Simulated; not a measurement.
# O: the cost of one run

Program: an electronic-structure code. Level of theory: DFT PBEsol, scalar-relativistic, plane waves, PAW. These are calculated values, not measurements.

1 further run of the same task is left out (set aside as unsound or not needed).

**1. The starting structure**

The structure is tetragonal, space group P4_12_12 (No. 92). Conventional cell: a = 4.706 Å, b = 4.706 Å, c = 4.989 Å, α = 90.00°, β = 90.00°, γ = 90.00°. Around O (site symmetry 1) lie 1 O at 1.29 Å. O (site symmetry 2) has 2 O at 1.29 Å as nearest neighbours.

As a file:

```
O
1.0
     4.70600    0.00000    0.00000
     0.00000    4.70600    0.00000
     0.00000    0.00000    4.98887
O
12
Direct
  0.59557 0.26497 0.50712
  0.40443 0.73503 0.00712
  0.76497 0.90443 0.25712
  0.23503 0.09557 0.75712
  0.73503 0.40443 0.99288
  0.26497 0.59557 0.49288
  0.90443 0.76497 0.74288
  0.09557 0.23503 0.24288
  0.96935 0.03065 0.75000
  0.03065 0.96935 0.25000
  0.53065 0.53065 0.50000
  0.46935 0.46935 0.00000
```

The structure comes from the Materials Project (structure only).

**2. A change within the space group**

The change: strain xx, yy, zz, yz, xz, xy = +2.1, +2.1, -3.9, +0.0, +0.0, +0.0 %; atoms moved by 0.15 Å root mean square, at most 0.24 Å.

The input, input.yaml:

```yaml
crystal:
  lattice:
    - [4.8036505208, 0.0, 0.0]
    - [0.0, 4.8036505208, 0.0]
    - [0.0, 0.0, 4.7930558918]
  atoms:
    - { symbol: O, position: [0.590812257, 0.2652187425, 0.4954785624] }
    - { symbol: O, position: [0.409187743, 0.7347812575, -0.0045214376] }
    - { symbol: O, position: [0.7652187425, 0.909187743, 0.2454785624] }
    - { symbol: O, position: [0.2347812575, 0.090812257, 0.7454785624] }
    - { symbol: O, position: [0.7347812575, 0.409187743, 1.0045214376] }
    - { symbol: O, position: [0.2652187425, 0.590812257, 0.5045214376] }
    - { symbol: O, position: [0.909187743, 0.7652187425, 0.7545214376] }
    - { symbol: O, position: [0.090812257, 0.2347812575, 0.2545214376] }
    - { symbol: O, position: [1.006079176, -0.006079176, 0.75] }
    - { symbol: O, position: [-0.006079176, 1.006079176, 0.25] }
    - { symbol: O, position: [0.493920824, 0.493920824, 0.5] }
    - { symbol: O, position: [0.506079176, 0.506079176, 0.0] }
basis:
  ecutwfc: 420
kpoints:
  mp_grid: { grid: [6, 6, 6] }
hamiltonian:
  xc: pbesol
scf:
  occupations: { method: gaussian, width: 0.02 }
output:
  forces: true
  stress: true
  eigenvalues: true
  populations: true
```

The run is started by

```console
$ dft run input.yaml --threads 2 --pin off --max-ram 3584MiB --backend cpu --events-out ev --progress --plain --runs-dir out
```

What time and memory should one allow on 2 threads of Arm Neoverse N1, shared host?

About 24 s, with a peak of 0.42 GiB.
